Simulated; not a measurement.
# Monolayer IrSeS (1H type, a generated structure): simulated STM

The task: relax monolayer IrSeS (1H type, a generated structure) and compute the vacuum tail of its states by energy, as an STM tip samples it.

Method: DFT PBE+D3(BJ), scalar-relativistic, plane waves, PAW.

### 1 The starting structure

It takes space group P3m1 (No. 156, trigonal). Conventional cell: a = 3.280 Å, b = 3.280 Å, c = 23.079 Å, α = 90.00°, β = 90.00°, γ = 120.00°. Ir (site symmetry 3m) is surrounded by 3 S at 2.44 Å and 3 Se at 2.44 Å. S (site symmetry 3m) is surrounded by 3 Ir at 2.44 Å. Se (site symmetry 3m) is surrounded by 3 Ir at 2.44 Å.

Coordinates:

```
Ir S Se
1.0
     3.27993    0.00000    0.00000
    -1.63996    2.84050    0.00000
     0.00000    0.00000   23.07927
Ir S Se
1 1 1
Direct
  0.00000 0.00000 0.50000
  0.33333 0.66667 0.56671
  0.33333 0.66667 0.43329
```

Free-standing sheet.

### 2 Relaxing the sheet and its cell in the plane

input.yaml

```yaml
crystal:
  lattice:
    - [3.27992696, 0.0, 0.0]
    - [-1.63996348, 2.84050007, 0.0]
    - [0.0, 0.0, 23.0792668987]
  atoms:
    - { symbol: Ir, position: [0.0, 0.0, 0.5], spin: 1.0 }
    - { symbol: S, position: [0.33333333, 0.66666667, 0.566710674] }
    - { symbol: Se, position: [0.33333333, 0.66666667, 0.433289326] }
basis:
  ecutwfc: 420.0
  fft_grid_basis: typed
kpoints:
  mp_grid: { grid: [12, 12, 1] }
hamiltonian:
  xc: pbe
  dispersion: d3bj
  pseudopotentials: { kind: paw }
scf:
  occupations: { method: gaussian, width: 0.05 }
output:
  forces: true
  eigenvalues: true
  populations: true
  stress: true
efield:
  axis: 3
  dipole_correction: true
  ramp_width: 0.04
magnetization:
  spin_polarized: true
relax:
  adjacent_minimum: "off"
  f_tol: 0.02
  max_steps: 60
  cell: { fix: [c, alpha, beta], stress_tol: 0.05 }
```

The run is started by

```
> dft run input.yaml --threads 1 --pin off --max-ram 2211MiB --backend cpu --events-out ev --progress --plain --runs-dir out
```

Output, shortened:

```text
Warning: RAYON_NUM_THREADS=1 ignored (pool sized by the plan → 1); use --threads N
[...]
Pseudopotentials: kind: paw
Pseudopotential: Ir, paw, valence charge 17, recommended cutoff 420 eV (normal), Ir.paw
Pseudopotential: S, paw, valence charge 6, recommended cutoff 420 eV (normal), S.paw
Pseudopotential: Se, paw, valence charge 16, recommended cutoff 420 eV (normal), Se.paw
Functional definition: PBE
[...]
Crystal: 3 atoms, lattice volume = 215.021 Å³
Basis set: ecut = 420 eV, 4301 PW (Γ), exchange–correlation on 48×48×320 points (8 copies of the dense FFT grid, shifted against one another)
Bands: 24, of which v1, the nominal top of the filled ones, is band 20 counted from 1 (19 counted from 0)
Symmetry: 6 space group operations
k-points: 19 of 144 (time reversal used)
[...]
Starting moments: Σ|m| = 1 μB on 1 of 3 sites
[...]
SCF iter   1: F=—  HF=-18306.221650 eV  |F-HF|=—  |Δ(HF+E_count)|=         —  Δρ=1.36e-2 (↑1.36e-2 ↓1.20e-2)  dr2=1.61e0  dr2_m=3.79e-2  M=0.751 μB ∫|m|=0.788 μB  β_m=1.00  ethr=3.10e-3  p=0.000 e·Å  D=2.06e-6 V/Å  ΔV_dip=-0.00 eV  dr2_dipole=2.51e-1  V_vac-E_F(+/−)=5.01/5.01 eV  [...]
spin=Collinear: LDOS preconditioning applied to the charge; magnetization (m = ρ↑ − ρ↓) channel mixes plain (no charge-response kernel on spin).
[...]
WARN: the starting moments were not kept: the SCF closed with an absolute magnetisation of 7.6e-6 μB, where they sum to 1 μB in size (1 site). That is at most 0.1 of that sum. Measured as dr2_m measures the in/out step, that magnetisation stands 5.5e-12 eV from none, at or under the [...]
E sigma→0 (E₀):  -18307.229312 eV
Entropy (-TS):   -0.003268 eV (-1.089 meV/atom)
Fermi energy:    -0.439448 eV
Dipole field:    D = 0.009416 V/Å  (p = 0.011589 e·Å, saw-weighted, corrected)
Work function:   Φ+ = 4.7857 eV   Φ− = 5.0031 eV
Levels:          The Fermi level and band energies are counted from a zero that moves with the ramp; work functions are not
[...]
--- Forces (eV/Å), atoms counted from 1 ---
  atom   1  Ir     0.00000000     0.00000000     0.00009969
  atom   2  S      0.00000000     0.00000000    -0.00037807
  atom   3  Se    -0.00000000     0.00000000     0.00027727
[...]
--- Stress (GPa, compression-positive) ---
       -0.001367      -0.000000      -0.000000
       -0.000000      -0.001367       0.000000
       -0.000000       0.000000      -0.002985
  P = ⅓ Tr σ = -0.0019 GPa (-0.019 kbar)
--- Band table (eV; the first three rows and the last of 38) ---
[... band rows left out ...]
[...]
--- Relaxed structure (9 steps of the walk, 8 accepted, 1 SCFs on fresh bases) ---
  F+E_penalty+E_count = -18307.23094653 eV   max|allowed force component| = 3.777e-4 eV/Å   (the final SCF, on the basis selected at the relaxed cell)
  cell:  # Å, volume = 222.7045 Å³
    - [3.338014509780739, 2.1496711719244506e-18, 4.668966569069396e-81]
    - [-1.6690072548903696, 2.8908053636711797, -8.930128022830706e-81]
    - [3.2853269874977557e-80, -5.3590086792834106e-80, 23.0792668987]
  atoms:
    - { symbol: Ir, position: [-2.7196577874235826e-17, -2.467162295326584e-17, 0.5084396808485587] }
    - { symbol: S, position: [0.3333333333333334, 0.6666666666666667, 0.562313789226088] }
    - { symbol: Se, position: [0.3333333333333334, 0.6666666666666667, 0.4292465299253533] }
--- Löwdin populations: 3 sites ---
  site symbol       q [e]    m [muB]
     0     Ir     16.4983     0.0000
     1      S      6.0127     0.0000
     2     Se     16.2036    -0.0000
  spilling = 0.007316 (of n_electrons = 39.000000)
```

Wall time 8.5 min (1 thread of Arm Neoverse N1, shared host); peak memory 0.54 GiB.

Relaxation path:

```csv
step,E - E(step 1) (eV/cell),largest force component (eV/Å)
1,0.0000,1.0383
2,-0.1719,1.4611
3,-0.2849,0.3892
4,-0.4032,0.2964
5,-0.4307,0.6706
6,-0.4269,0.4569
7,-0.4590,0.1306
8,-0.4605,0.0291
9,-0.4605,0.0002
10,-0.4608,0.0004
```

Step 1 is the start. Step 10 repeats the geometry before it on a plane-wave basis chosen anew for that cell, so its energy need not be comparable with the rows above. Step 6 was tried and not accepted.


|  | before | after | change |
| --- | --- | --- | --- |
| a (Å) | 3.280 | 3.338 | +1.8 % |
| b (Å) | 3.280 | 3.338 | +1.8 % |
| γ (°) | 120.00 | 120.00 | +0.0 % |
| thickness between outer atoms (Å) | 3.079 | 3.071 | -0.3 % |

A dipole layer in the vacuum cancels the field that periodic copies would set up if the slab's two faces differ.

From the log: work function 4.79 eV (top face), 5.00 eV (bottom face); dipole along +c 0.012 e·Å per cell.

### 3 The cell for the images

Clean surface before relaxation. Layers, bottom to top:

```csv
plane,atoms per cell,height over the lowest (Å)
1,Se,0.00
2,Ir,1.83
3,S,3.07
```

### 4 Relaxing the atoms

input.yaml

```yaml
crystal:
  lattice:
    - [3.3380145098, 0.0, 0.0]
    - [-1.6690072549, 2.8908053637, 0.0]
    - [0.0, 0.0, 23.0710947929]
  atoms:
    - { symbol: Ir, position: [0.0, 0.0, 0.5126640055] }
    - { symbol: S, position: [0.3333333333, 0.6666666667, 0.5665571968] }
    - { symbol: Se, position: [0.3333333333, 0.6666666667, 0.4334428032] }
basis:
  ecutwfc: 420.0
  fft_grid_basis: typed
kpoints:
  mp_grid: { grid: [9, 9, 1] }
hamiltonian:
  xc: pbe
  dispersion: d3bj
  pseudopotentials: { kind: paw }
scf:
  occupations: { method: gaussian, width: 0.05 }
output:
  forces: true
  eigenvalues: true
efield:
  axis: 3
  dipole_correction: true
  ramp_width: 0.04
relax:
  adjacent_minimum: "off"
  f_tol: 0.04
  max_steps: 40
```

The run is started by

```
> dft run input.yaml --threads 1 --pin off --max-ram 2211MiB --backend cpu --events-out ev --progress --plain --runs-dir out
```

Output, shortened:

```text
Warning: RAYON_NUM_THREADS=1 ignored (pool sized by the plan → 1); use --threads N
[...]
Pseudopotentials: kind: paw
Pseudopotential: Ir, paw, valence charge 17, recommended cutoff 420 eV (normal), Ir.paw
Pseudopotential: S, paw, valence charge 6, recommended cutoff 420 eV (normal), S.paw
Pseudopotential: Se, paw, valence charge 16, recommended cutoff 420 eV (normal), Se.paw
Functional definition: PBE
[...]
Crystal: 3 atoms, lattice volume = 222.626 Å³
Basis set: ecut = 420 eV, 4409 PW (Γ), exchange–correlation on 48×48×320 points (8 copies of the dense FFT grid, shifted against one another)
Bands: 24, of which v1, the nominal top of the filled ones, is band 20 counted from 1 (19 counted from 0)
Symmetry: 6 space group operations
Space group: P3m1 (ITA 156), of the structure as read, at distance tolerance 6.1e-5 Å
k-points: 12 of 81 (time reversal used)
[...]
Entropy (-TS):   -0.004412 eV (-1.471 meV/atom)
Fermi energy:    -0.462302 eV
Dipole field:    D = 0.010178 V/Å  (p = 0.012522 e·Å, saw-weighted, corrected)
Work function:   Φ+ = 4.7979 eV   Φ− = 5.0327 eV
Levels:          The Fermi level and band energies are counted from a zero that moves with the ramp; work functions are not
[...]
--- Forces (eV/Å), atoms counted from 1 ---
  atom   1  Ir     0.00000000     0.00000000    -0.02366349
  atom   2  S      0.00000000     0.00000000     0.01994792
  atom   3  Se     0.00000000     0.00000000     0.00369014
[...]
--- Band table (eV; the first three rows and the last of 12) ---
[... band rows left out ...]
[...]
--- Relaxed structure (2 steps of the walk, 2 accepted, 0 SCFs on fresh bases) ---
  F+E_penalty+E_count = -18307.21521194 eV   max|allowed force component| = 2.366e-2 eV/Å
  atoms:
    - { symbol: Ir, position: [0.0, -3.7007434155248937e-17, 0.5124826790716757] }
    - { symbol: S, position: [0.33333333333333326, 0.6666666666666665, 0.5665940497375347] }
    - { symbol: Se, position: [0.33333333333333326, 0.6666666666666665, 0.4335872766907896] }
```

Wall time 24 s (1 thread of Arm Neoverse N1, shared host); peak memory 0.42 GiB.

Relaxation path:

| step | E - E(step 1) (eV/cell) | largest force component (eV/Å) |
| --- | --- | --- |
| 1 | 0.0000 | 0.1060 |
| 2 | -0.0004 | 0.0237 |

Step 1 is the start.

Read from this run: work function 4.80 eV (top face), 5.03 eV (bottom face); dipole along +c 0.013 e·Å per cell.

[end of part 1 of 2]
